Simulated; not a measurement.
# Sr3Sc3B: a trial structure relaxed

Aim: relax Sr3Sc3B from this start, Ca3PCl3 type (Pm-3m, No. 221), and see where it ends.

Method: DFT PBE, scalar-relativistic, plane waves, PAW.

## Step 1: The starting structure

Symmetry: Pm-3m, No. 221, cubic system. Conventional cell: a = 5.552 Å, b = 5.552 Å, c = 5.552 Å, α = 90.00°, β = 90.00°, γ = 90.00°. Sr (site symmetry 4/mmm) has 4 Sc at 2.78 Å and 2 B at 2.78 Å in its first shell of neighbours. Sc (site symmetry 4/mmm) is surrounded by 4 Sr at 2.78 Å. B (site symmetry m-3m) has 6 Sr at 2.78 Å in its first shell of neighbours.

Structure file:

```xyz
7
Lattice="5.5523 0.0000 0.0000 0.0000 5.5523 0.0000 0.0000 0.0000 5.5523" Properties=species:S:1:pos:R:3 pbc="T T T"
Sr    2.7762    0.0000    0.0000
Sr    0.0000    2.7762    0.0000
Sr    0.0000    0.0000    2.7762
Sc    0.0000    2.7762    2.7762
Sc    2.7762    0.0000    2.7762
Sc    2.7762    2.7762    0.0000
B     0.0000    0.0000    0.0000
```

## Step 2: Quick check of gap, pressure and forces

Contents of input.yaml:

```yaml
crystal:
  lattice:
    - [5.5523426053, 0.0, 0.0]
    - [0.0, 5.5523426053, 0.0]
    - [0.0, 0.0, 5.5523426053]
  atoms:
    - { symbol: Sr, position: [0.5, 0.0, 0.0] }
    - { symbol: Sr, position: [0.0, 0.5, 0.0] }
    - { symbol: Sr, position: [0.0, 0.0, 0.5] }
    - { symbol: Sc, position: [0.0, 0.5, 0.5] }
    - { symbol: Sc, position: [0.5, 0.0, 0.5] }
    - { symbol: Sc, position: [0.5, 0.5, 0.0] }
    - { symbol: B, position: [0.0, 0.0, 0.0] }
basis:
  ecutwfc: 420
kpoints:
  mp_grid: { grid: [4, 4, 4] }
hamiltonian:
  xc: pbe
scf:
  occupations: { method: gaussian, width: 0.1 }
  lower_state_search: "off"
output:
  forces: true
  stress: true
  eigenvalues: true
```

Command:

```console
> dft run input.yaml --threads 1 --pin off --max-ram 2560MiB --backend cpu --events-out ev --progress --plain --runs-dir out
```

The log of the run, cut to the lines that bear on the results:

```text
[...]
SCF converged after 8 iterations
Free energy (F): -17184.894914 eV
[...]
E sigma→0 (E₀):  -17184.876474 eV
Entropy (-TS):   -0.036881 eV (-5.269 meV/atom)
Fermi energy:    9.455847 eV
[...]
--- Forces (eV/Å), atoms counted from 1 ---
  atom   1  Sr    -0.00000000     0.00000000     0.00000000
  atom   2  Sr    -0.00000000     0.00000000    -0.00000000
  atom   3  Sr     0.00000000     0.00000000     0.00000000
  atom   4  Sc     0.00000000    -0.00000000    -0.00000000
  atom   5  Sc     0.00000000    -0.00000000    -0.00000000
  atom   6  Sc    -0.00000000    -0.00000000    -0.00000000
  atom   7  B     -0.00000000     0.00000000    -0.00000000
[...]
--- Stress (GPa, compression-positive) ---
        9.046278       0.000000       0.000000
       -0.000000       9.046278       0.000000
        0.000000       0.000000       9.046278
  P = ⅓ Tr σ = 9.0463 GPa (90.463 kbar)
--- Band table (eV; the first three rows and the last of 10) ---
[...]
```

Run time: 5.6 s. Hardware: 1 thread of Arm Neoverse V1, shared host; peak memory 0.41 GiB.

From the probe: pressure 9.0 GPa, largest force 0.00 eV/Å, gap on this mesh none (metal). Stress or forces are large, so a loose relaxation on a coarse mesh comes first.

## Step 3: Rough relaxation on the coarse mesh

Changes to input.yaml since step 2:

```diff
@@ -26 +26,6 @@
   eigenvalues: true
+relax:
+  adjacent_minimum: "off"
+  f_tol: 0.04
+  max_steps: 70
+  cell: { stress_tol: 0.4 }
```

Command:

```console
> dft run input.yaml --threads 1 --pin off --max-ram 2560MiB --backend cpu --events-out ev --progress --plain --runs-dir out
```

The log of the run:

```text
Warning: RAYON_NUM_THREADS=1 ignored (pool sized by the plan → 1); use --threads N
Engine: dft, aarch64-unknown-linux-gnu
Pseudopotentials: kind: paw
Pseudopotential: Sr, paw, valence charge 10, recommended cutoff 420 eV (normal), Sr.paw
Pseudopotential: Sc, paw, valence charge 11, recommended cutoff 420 eV (normal), Sc.paw
Pseudopotential: B, paw, valence charge 3, recommended cutoff 420 eV (normal), B.paw
Functional definition: PBE
  parameter kappa = 0.804
  parameter beta = 0.06672455060314922
  exchange = pbe_x(kappa = kappa, mu = beta*pi^2/3)
  correlation = pbe_c(beta = beta)
Crystal: 7 atoms, lattice volume = 171.170 Å³
Basis set: ecut = 420 eV, 3407 PW (Γ), exchange–correlation on 80×80×80 points (8 copies of the dense FFT grid, shifted against one another)
Bands: 40, of which v1, the nominal top of the filled ones, is band 33 counted from 1 (32 counted from 0)
Symmetry: 48 space group operations
Space group: Pm-3m (ITA 221), of the structure as read, at distance tolerance 5.6e-5 Å
k-points: 10 of 64
Non-local potential: Sr, projectors of the file, l = 0: 3, l = 1: 2, l = 2: 2
Non-local potential: Sc, projectors of the file, l = 0: 3, l = 1: 2, l = 2: 3, l = 3: 1
Non-local potential: B, projectors of the file, l = 0: 2, l = 1: 2, l = 2: 1
PAW form: soft (Blöchl's): semilocal exchange-correlation on the pseudo side does not see the compensation charge
PAW one-centre angular grid: Sr, 110 points (default); XC on 64 Gauss nodes
PAW one-centre angular grid: Sc, 590 points (default); XC on 64 Gauss nodes
PAW one-centre angular grid: B, 110 points (default); XC on 64 Gauss nodes
Initial density: superposition of atomic densities (neutral atoms: chi_scale 0, normalization atom), corrected by the library's trained network
Initial wavefunctions: pseudopotential atomic-orbital guess
Functional: x = pbe(κ = 0.804, μ = 0.2195149727645171), c = pbe(β = 0.06672455060314922)
SCF iter   1: F=—  HF=-17184.908359 eV  |F-HF|=—  |Δ(HF+E_count)|=         —  Δρ=6.39e-3  dr2=9.11e-2  ethr=1.77e-3  ⟨swp⟩=7.6  Hψ=1929  notcnv=0
preconditioner: auto → Kerker (q_TF=auto, 2.328 Å⁻¹)  [metal: Δε(μ)=0.035 eV  Ē_g=2.261 eV  σ=0.100 eV  W_gap=0.19  n_scr=32 (ndim 8)  ℏωp=12.0 eV  f_vac=0.000  D(μ)=7.50/eV (n_scr^D=80)]
SCF iter   2: F=—  HF=-17184.895966 eV  |F-HF|=—  |Δ(HF+E_count)|=   1.24e-2  Δρ=3.03e-3  dr2=1.53e-2  ethr=1.38e-4  ⟨swp⟩=2.0  Hψ=573  notcnv=0  defer=7
SCF iter   3: F=—  HF=-17184.895232 eV  |F-HF|=—  |Δ(HF+E_count)|=   7.34e-4  Δρ=8.66e-4  dr2=1.90e-3  ethr=2.32e-5  ⟨swp⟩=2.0  Hψ=460  notcnv=0  defer=7
SCF iter   4: F=—  HF=-17184.895085 eV  |F-HF|=—  |Δ(HF+E_count)|=   1.47e-4  Δρ=1.71e-4  dr2=1.31e-4  ethr=2.88e-6  ⟨swp⟩=2.0  Hψ=456  notcnv=0  defer=7
SCF iter   5: F=—  HF=-17184.895071 eV  |F-HF|=—  |Δ(HF+E_count)|=   1.45e-5  Δρ=5.58e-5  dr2=8.23e-6  ethr=1.99e-7  ⟨swp⟩=2.1  Hψ=473  notcnv=0  defer=7
SCF iter   6: F=—  HF=-17184.894914 eV  |F-HF|=—  |Δ(HF+E_count)|=   1.56e-4  Δρ=1.79e-5  dr2=1.26e-6  ethr=1.25e-8  ⟨swp⟩=2.0  Hψ=483  notcnv=0  defer=7
SCF iter   7: F=—  HF=-17184.894914 eV  |F-HF|=—  |Δ(HF+E_count)|=   6.93e-8  Δρ=7.10e-6  dr2=1.30e-7  ethr=1.90e-9  ⟨swp⟩=2.1  Hψ=490  notcnv=0  defer=7
SCF iter   8: F=-17184.894914 eV  HF=-17184.894914 eV  |F-HF|=7.20e-9  |Δ(HF+E_count)|=   3.55e-9  Δρ=2.58e-6  dr2=1.43e-8  ethr=1.52e-10  ⟨swp⟩=13.1  Hψ=1761  notcnv=0
SCF 1 converged in 8 iterations: F = -17184.894914 eV  dr2 = 1.43e-8
relax step   1: F+E_penalty+E_count = -17184.89491445 eV  Δ(F+E_penalty+E_count) = +0.000e0 eV  max|allowed force component| = 6.872e-29 eV/Å  Δτ_max = 0.0000 Å  P = +9.046 GPa  Ω = 171.170 Å³  (8 SCF iters, dr2 threshold 1.00e-7 eV, accepted)
Crystal: 7 atoms, lattice volume = 197.444 Å³
Basis set: ecut = 420 eV, 3887 PW (Γ), exchange–correlation on 80×80×80 points (8 copies of the dense FFT grid, shifted against one another)
Initial density: handed on by an earlier stage of this run
Initial wavefunctions: those handed on with the density
iter 1 solved again at ethr=4.50e-4 eV; its pass at ethr=3.10e-3 eV (dr2=2.97e-1 eV) is discarded
SCF iter   1: F=—  HF=-17185.943094 eV  |F-HF|=—  |Δ(HF+E_count)|=         —  Δρ=6.99e-3  dr2=3.03e-1  ethr=4.50e-4  ⟨swp⟩=1.1  Hψ=1974  notcnv=0
preconditioner: auto → Kerker (q_TF=auto, 2.273 Å⁻¹)  [metal: Δε(μ)=0.026 eV  Ē_g=2.032 eV  σ=0.100 eV  W_gap=0.14  n_scr=32 (ndim 8)  ℏωp=11.2 eV  f_vac=0.000  D(μ)=9.65/eV (n_scr^D=80)]
SCF iter   2: F=—  HF=-17185.917081 eV  |F-HF|=—  |Δ(HF+E_count)|=   2.60e-2  Δρ=2.89e-3  dr2=3.94e-2  ethr=4.50e-4  ⟨swp⟩=1.9  Hψ=423  notcnv=0
SCF iter   3: F=—  HF=-17185.912345 eV  |F-HF|=—  |Δ(HF+E_count)|=   4.74e-3  Δρ=8.53e-4  dr2=3.54e-3  ethr=5.96e-5  ⟨swp⟩=2.0  Hψ=458  notcnv=0
SCF iter   4: F=—  HF=-17185.912126 eV  |F-HF|=—  |Δ(HF+E_count)|=   2.18e-4  Δρ=3.38e-4  dr2=8.04e-4  ethr=5.36e-6  ⟨swp⟩=2.0  Hψ=566  notcnv=0
SCF iter   5: F=—  HF=-17185.912052 eV  |F-HF|=—  |Δ(HF+E_count)|=   7.45e-5  Δρ=1.45e-4  dr2=8.16e-5  ethr=1.22e-6  ⟨swp⟩=2.0  Hψ=477  notcnv=0
SCF iter   6: F=—  HF=-17185.911833 eV  |F-HF|=—  |Δ(HF+E_count)|=   2.19e-4  Δρ=6.09e-5  dr2=7.66e-6  ethr=1.24e-7  ⟨swp⟩=2.0  Hψ=498  notcnv=0
SCF iter   7: F=—  HF=-17185.911835 eV  |F-HF|=—  |Δ(HF+E_count)|=   2.05e-6  Δρ=2.84e-5  dr2=2.28e-6  ethr=1.16e-8  ⟨swp⟩=2.1  Hψ=710  notcnv=0
SCF iter   8: F=-17185.911835 eV  HF=-17185.911835 eV  |F-HF|=5.55e-8  |Δ(HF+E_count)|=   9.60e-8  Δρ=6.40e-6  dr2=8.45e-8  ethr=1.06e-9  ⟨swp⟩=7.8  Hψ=1624  notcnv=0
SCF 2 converged in 8 iterations: F = -17185.911835 eV  dr2 = 8.45e-8
relax step   2: F+E_penalty+E_count = -17185.91183532 eV  Δ(F+E_penalty+E_count) = -1.017e0 eV  max|allowed force component| = 8.701e-30 eV/Å  Δτ_max = 0.0000 Å  P = +3.913 GPa  Ω = 197.444 Å³  energy of the carried Pulay correction = -3.465e-3 eV  (8 SCF iters, dr2 threshold 7.00e-7 eV, accepted)
Crystal: 7 atoms, lattice volume = 223.495 Å³
Basis set: ecut = 420 eV, 4385 PW (Γ), exchange–correlation on 80×80×80 points (8 copies of the dense FFT grid, shifted against one another)
iter 1 solved again at ethr=4.31e-4 eV; its pass at ethr=3.10e-3 eV (dr2=2.85e-1 eV) is discarded
SCF iter   1: F=—  HF=-17186.311513 eV  |F-HF|=—  |Δ(HF+E_count)|=         —  Δρ=5.98e-3  dr2=2.92e-1  ethr=4.31e-4  ⟨swp⟩=1.1  Hψ=1974  notcnv=0
preconditioner: auto → Kerker (q_TF=auto, 2.226 Å⁻¹)  [metal: Δε(μ)=0.032 eV  Ē_g=1.904 eV  σ=0.100 eV  W_gap=0.18  n_scr=32 (ndim 8)  ℏωp=10.5 eV  f_vac=0.000  D(μ)=15.03/eV (n_scr^D=170)]
SCF iter   2: F=—  HF=-17186.293126 eV  |F-HF|=—  |Δ(HF+E_count)|=   1.84e-2  Δρ=2.30e-3  dr2=3.21e-2  ethr=4.31e-4  ⟨swp⟩=1.8  Hψ=421  notcnv=0
SCF iter   3: F=—  HF=-17186.291315 eV  |F-HF|=—  |Δ(HF+E_count)|=   1.81e-3  Δρ=8.43e-4  dr2=3.40e-3  ethr=4.87e-5  ⟨swp⟩=2.0  Hψ=449  notcnv=0
SCF iter   4: F=—  HF=-17186.291214 eV  |F-HF|=—  |Δ(HF+E_count)|=   1.00e-4  Δρ=2.79e-4  dr2=6.31e-4  ethr=5.16e-6  ⟨swp⟩=2.1  Hψ=493  notcnv=0
SCF iter   5: F=—  HF=-17186.291671 eV  |F-HF|=—  |Δ(HF+E_count)|=   4.57e-4  Δρ=1.12e-4  dr2=5.45e-5  ethr=9.56e-7  ⟨swp⟩=2.0  Hψ=475  notcnv=0
SCF iter   6: F=—  HF=-17186.291679 eV  |F-HF|=—  |Δ(HF+E_count)|=   8.31e-6  Δρ=4.00e-5  dr2=4.72e-6  ethr=8.26e-8  ⟨swp⟩=2.1  Hψ=519  notcnv=0
SCF iter   7: F=-17186.291682 eV  HF=-17186.291682 eV  |F-HF|=8.09e-8  |Δ(HF+E_count)|=   2.66e-6  Δρ=1.48e-5  dr2=6.53e-7  ethr=1.06e-9  ⟨swp⟩=9.1  Hψ=1783  notcnv=0
SCF 3 converged in 7 iterations: F = -17186.291682 eV  dr2 = 6.53e-7
relax step   3: F+E_penalty+E_count = -17186.29168209 eV  Δ(F+E_penalty+E_count) = -3.798e-1 eV  max|allowed force component| = 9.711e-30 eV/Å  Δτ_max = 0.0000 Å  P = +1.028 GPa  Ω = 223.495 Å³  energy of the carried Pulay correction = -6.449e-3 eV  (7 SCF iters, dr2 threshold 7.00e-7 eV, accepted)
Crystal: 7 atoms, lattice volume = 234.506 Å³
Basis set: ecut = 420 eV, 4625 PW (Γ), exchange–correlation on 80×80×80 points (8 copies of the dense FFT grid, shifted against one another)
iter 1 solved again at ethr=8.18e-5 eV; its pass at ethr=3.10e-3 eV (dr2=5.40e-2 eV) is discarded
SCF iter   1: F=—  HF=-17186.332713 eV  |F-HF|=—  |Δ(HF+E_count)|=         —  Δρ=2.44e-3  dr2=5.62e-2  ethr=8.18e-5  ⟨swp⟩=1.2  Hψ=1940  notcnv=0
preconditioner: auto → Kerker (q_TF=auto, 2.209 Å⁻¹)  [metal: Δε(μ)=0.017 eV  Ē_g=1.908 eV  σ=0.100 eV  W_gap=0.10  n_scr=32 (ndim 8)  ℏωp=10.3 eV  f_vac=0.000  D(μ)=15.64/eV (n_scr^D=170)]
SCF iter   2: F=—  HF=-17186.329322 eV  |F-HF|=—  |Δ(HF+E_count)|=   3.39e-3  Δρ=8.54e-4  dr2=5.53e-3  ethr=8.18e-5  ⟨swp⟩=1.8  Hψ=431  notcnv=0
SCF iter   3: F=—  HF=-17186.329017 eV  |F-HF|=—  |Δ(HF+E_count)|=   3.04e-4  Δρ=3.45e-4  dr2=6.15e-4  ethr=8.38e-6  ⟨swp⟩=1.8  Hψ=446  notcnv=0
SCF iter   4: F=—  HF=-17186.329819 eV  |F-HF|=—  |Δ(HF+E_count)|=   8.01e-4  Δρ=1.06e-4  dr2=9.00e-5  ethr=9.32e-7  ⟨swp⟩=2.0  Hψ=479  notcnv=0
SCF iter   5: F=—  HF=-17186.329817 eV  |F-HF|=—  |Δ(HF+E_count)|=   1.56e-6  Δρ=4.52e-5  dr2=9.58e-6  ethr=1.36e-7  ⟨swp⟩=2.0  Hψ=483  notcnv=0
SCF iter   6: F=—  HF=-17186.329818 eV  |F-HF|=—  |Δ(HF+E_count)|=   1.27e-6  Δρ=1.74e-5  dr2=1.16e-6  ethr=1.45e-8  ⟨swp⟩=2.0  Hψ=494  notcnv=0
SCF iter   7: F=-17186.329819 eV  HF=-17186.329819 eV  |F-HF|=2.36e-8  |Δ(HF+E_count)|=   5.04e-7  Δρ=6.19e-6  dr2=1.23e-7  ethr=1.06e-9  ⟨swp⟩=8.5  Hψ=1767  notcnv=0
SCF 4 converged in 7 iterations: F = -17186.329819 eV  dr2 = 1.23e-7
relax step   4: F+E_penalty+E_count = -17186.32981902 eV  Δ(F+E_penalty+E_count) = -3.814e-2 eV  max|allowed force component| = 1.269e-28 eV/Å  Δτ_max = 0.0000 Å  P = +0.141 GPa  Ω = 234.506 Å³  energy of the carried Pulay correction = -7.597e-3 eV  (7 SCF iters, dr2 threshold 7.00e-7 eV, accepted)
Basis set: ecut = 420 eV, 4625 PW (Γ), exchange–correlation on 90×90×90 points (8 copies of the dense FFT grid, shifted against one another)
Initial wavefunctions: pseudopotential atomic-orbital guess (no wavefunctions were taken with the density)
iter 1 solved again at ethr=2.35e-6 eV; its pass at ethr=3.10e-3 eV (dr2=1.55e-3 eV) is discarded
SCF iter   1: F=—  HF=-17186.346215 eV  |F-HF|=—  |Δ(HF+E_count)|=         —  Δρ=2.72e-4  dr2=2.22e-4  ethr=2.35e-6  ⟨swp⟩=3.4  Hψ=2922  notcnv=0
preconditioner: auto → Kerker (q_TF=auto, 2.209 Å⁻¹)  [metal: Δε(μ)=0.033 eV  Ē_g=1.924 eV  σ=0.100 eV  W_gap=0.19  n_scr=32 (ndim 8)  ℏωp=10.3 eV  f_vac=0.000  D(μ)=15.05/eV (n_scr^D=170)]
SCF iter   2: F=—  HF=-17186.346314 eV  |F-HF|=—  |Δ(HF+E_count)|=   9.87e-5  Δρ=1.27e-4  dr2=8.80e-6  ethr=3.37e-7  ⟨swp⟩=2.0  Hψ=489  notcnv=0
SCF iter   3: F=—  HF=-17186.346368 eV  |F-HF|=—  |Δ(HF+E_count)|=   5.43e-5  Δρ=4.41e-5  dr2=7.76e-7  ethr=1.33e-8  ⟨swp⟩=2.1  Hψ=531  notcnv=0
SCF iter   4: F=—  HF=-17186.346265 eV  |F-HF|=—  |Δ(HF+E_count)|=   1.03e-4  Δρ=4.28e-6  dr2=4.76e-8  ethr=1.18e-9  ⟨swp⟩=2.2  Hψ=686  notcnv=0
SCF iter   5: F=—  HF=-17186.346265 eV  |F-HF|=—  |Δ(HF+E_count)|=   1.70e-8  Δρ=1.21e-6  dr2=5.89e-9  ethr=7.22e-11  ⟨swp⟩=2.2  Hψ=543  notcnv=0
SCF iter   6: F=-17186.346265 eV  HF=-17186.346265 eV  |F-HF|=1.67e-10  |Δ(HF+E_count)|=   1.64e-9  Δρ=4.55e-7  dr2=1.25e-9  ethr=6.79e-12  ⟨swp⟩=6.7  Hψ=1390  notcnv=0
SCF 5 converged in 6 iterations: F = -17186.346265 eV  dr2 = 1.25e-9
relax step   5: F+E_penalty+E_count = -17186.34626520 eV  Δ(F+E_penalty+E_count) = -1.645e-2 eV  max|allowed force component| = 1.995e-29 eV/Å  Δτ_max = 0.0000 Å  P = +0.229 GPa  Ω = 234.506 Å³  stress off target by 2.29e-1 GPa  SCF on the basis re-selected at this cell (its energy is not comparable with the rows above)  (6 SCF iters)
basis re-selected at this cell: Δ(F+E_penalty+E_count) = -1.645e-2 eV, ΔP = +0.089 GPa vs the last step (what re-selecting the basis moved, of the pressure what is left beyond the Pulay correction that the steps carried, after the strain that the cell walked since its last selection, with what the two solves' SCF thresholds leave and, on support functions, any second-order correction that the steps lacked; it is no measure of the basis error at this ecutwfc). The dense FFT grid was sized anew with the basis: this SCF ran on 45×45×45 points, the steps before it on 40×40×40, so part of this shift can come from that change (see relax.cell in the input reference). This SCF's stress stands 2.29e-1 GPa from its target on what of the cell is left free (relax.cell.stress_tol is 4.00e-1 GPa) and its largest allowed force component is 1.99e-29 eV/Å (relax.f_tol is 4.00e-2 eV/Å): within both
SCF converged after 6 iterations
Free energy (F): -17186.346265 eV
Harris-Foulkes:  -17186.346265 eV  (|F-HF|=1.67e-10)
Internal energy: -17186.270855 eV  (E = F + TS)
E sigma→0 (E₀):  -17186.308560 eV
Entropy (-TS):   -0.075410 eV (-10.773 meV/atom)
Fermi energy:    6.376306 eV
--- Per-component energies (eV) ---
  E_band       = -954.633990
  E_kinetic    = 1551.138371
  E_local      = -5352.276512  (includes V_loc(G=0)·N_el)
  E_nonlocal   = 878.141964
  E_hartree    = 1671.292419
  E_xc         = -854.891992
  E_vxc        = -898.452521  (∫ρ·V_xc dr)
  E_paw        = -11031.122207  (= ΣΔE_a)
  E_vpaw       = -475.770610  (= ΣTr[D̂ρ^β])
  E_aug_tail   = 0.000024  (compensation charges beyond the density's cutoff)
  E_ewald      = -4048.552922
  E_smearing   = -0.075410  (= −TS)
  E_closure    = 0.000000  (closes the sum)
  Σ components = -17186.346265   (vs F -17186.346265, Δ=0.00e0)
--- Forces (eV/Å), atoms counted from 1 ---
  atom   1  Sr    -0.00000000     0.00000000     0.00000000
  atom   2  Sr    -0.00000000     0.00000000    -0.00000000
  atom   3  Sr     0.00000000     0.00000000    -0.00000000
  atom   4  Sc    -0.00000000     0.00000000    -0.00000000
  atom   5  Sc     0.00000000     0.00000000     0.00000000
  atom   6  Sc    -0.00000000    -0.00000000     0.00000000
  atom   7  B     -0.00000000    -0.00000000    -0.00000000
  max |Σ_I F_I| component: 3.71e-29 eV/Å
--- Stress (GPa, compression-positive) ---
        0.229051       0.000000      -0.000000
        0.000000       0.229051       0.000000
       -0.000000       0.000000       0.229051
  P = ⅓ Tr σ = 0.2291 GPa (2.291 kbar)
--- Band table (eV; the first three rows and the last of 10) ---
  k-point 0: bands = ["-44.0414", "-44.0404", "-44.0404", "-28.8480", "-28.8369", "-28.8369", "-22.7131", "-22.7131", "-22.7131", "-22.7109", "-22.7109", "-22.7109", "-22.6487", "-22.6487", "-22.6487", "-11.0640", "-11.0640", "-11.0640", "-11.0335", "-11.0335", "-11.0335", "-10.7407", "-10.7407", "-10.7407", "0.6276", "3.3191", "5.3670", "5.3670", "5.5247", "5.5247", "5.5247", "6.2356", "6.2356", "6.2356", "6.2654", "6.2654", "6.5170", "6.5742", "6.5742", "6.5742"]
  k-point 1: bands = ["-44.0413", "-44.0405", "-44.0403", "-28.8473", "-28.8385", "-28.8379", "-22.7127", "-22.7127", "-22.7111", "-22.7111", "-22.7083", "-22.7065", "-22.6490", "-22.6488", "-22.6488", "-11.0781", "-11.0587", "-11.0587", "-11.0528", "-11.0366", "-11.0366", "-10.7490", "-10.7441", "-10.7441", "0.7750", "3.4765", "4.8331", "5.5820", "5.5820", "5.6554", "5.7380", "6.0817", "6.0817", "6.2605", "6.3867", "6.3959", "6.4266", "6.6506", "6.6731", "6.9599"]
  k-point 2: bands = ["-44.0410", "-44.0407", "-44.0403", "-28.8464", "-28.8405", "-28.8390", "-22.7119", "-22.7119", "-22.7117", "-22.7117", "-22.7035", "-22.7020", "-22.6494", "-22.6490", "-22.6490", "-11.0926", "-11.0721", "-11.0500", "-11.0500", "-11.0431", "-11.0431", "-10.7569", "-10.7475", "-10.7475", "0.9447", "3.6171", "4.4673", "5.6327", "5.6327", "5.9605", "6.0275", "6.0275", "6.0438", "6.1028", "6.1545", "6.2316", "6.4894", "6.9973", "7.2679", "7.2679"]
  k-point 9: bands = ["-44.0407", "-44.0407", "-44.0407", "-28.8448", "-28.8448", "-28.8448", "-22.7029", "-22.7029", "-22.7029", "-22.7025", "-22.7025", "-22.7025", "-22.6578", "-22.6450", "-22.6450", "-11.1342", "-11.1342", "-11.1342", "-11.0312", "-11.0312", "-11.0312", "-10.8833", "-10.6948", "-10.6948", "1.4943", "4.7929", "4.7929", "4.7929", "5.3099", "5.4672", "5.4672", "5.4672", "6.6338", "7.1934", "7.1934", "7.1934", "7.2930", "7.2930", "7.4513", "7.4513"]
--- Relaxed structure (4 steps of the walk, 4 accepted, 1 SCFs on fresh bases) ---
  F+E_penalty+E_count = -17186.34626520 eV   max|allowed force component| = 1.995e-29 eV/Å   (the final SCF, on the basis selected at the relaxed cell)
  cell:  # Å, volume = 234.5060 Å³
    - [6.166679012958279, 7.711744485650556e-33, 3.5950692295228405e-33]
    - [2.5759313006179283e-33, 6.16667901295828, 0.0]
    - [1.5407439555097887e-33, 0.0, 6.16667901295828]
  atoms:
    - { symbol: Sr, position: [0.49999999999999994, -2.1895288505075267e-47, 9.386749661843791e-47] }
    - { symbol: Sr, position: [6.011796207116174e-46, 0.49999999999999994, 1.2393645126906858e-47] }
    - { symbol: Sr, position: [8.147442121068242e-46, 1.4940445309235265e-47, 0.49999999999999994] }
    - { symbol: Sc, position: [-5.648300206543635e-46, 0.49999999999999994, 0.49999999999999994] }
    - { symbol: Sc, position: [0.49999999999999994, 1.1683189100755006e-46, 0.49999999999999994] }
    - { symbol: Sc, position: [0.49999999999999994, 0.49999999999999994, 3.3398867817312077e-47] }
    - { symbol: B, position: [4.77906467393605e-47, -2.7227289138173505e-46, -2.05809622107423e-46] }
```

Wall time 29 s (1 thread of Arm Neoverse V1, shared host); peak memory 0.47 GiB.

The steps of the relaxation:

| step | energy from step 1 (eV/cell) | largest force component (eV/Å) | pressure (GPa) | volume (Å³) |
| --- | --- | --- | --- | --- |
| 1 | 0.0000 | 0.0000 | 9.05 | 171.17 |
| 2 | -1.0169 | 0.0000 | 3.91 | 197.44 |
| 3 | -1.3968 | 0.0000 | 1.03 | 223.49 |
| 4 | -1.4349 | 0.0000 | 0.14 | 234.51 |
| 5 | -1.4514 | 0.0000 | 0.23 | 234.51 |

Step 1 is the start. Step 5 repeats the geometry before it on a plane-wave basis chosen anew for that cell, so its energy need not be comparable with the rows above.

|  | before | after | change |
| --- | --- | --- | --- |
| a (Å) | 5.552 | 6.167 | +11.1 % |
| b (Å) | 5.552 | 6.167 | +11.1 % |
| c (Å) | 5.552 | 6.167 | +11.1 % |
| volume (Å³/atom) | 24.45 | 33.50 | +37.0 % |
| shortest distance (Å) | 2.776 | 3.083 | +11.1 % |
| space group (0.01 Å) | Pm-3m | Pm-3m | same |

The run keeps the 48 symmetry operations of the start, so it could not have lowered the symmetry.

(Continued in part 2 of 2.)
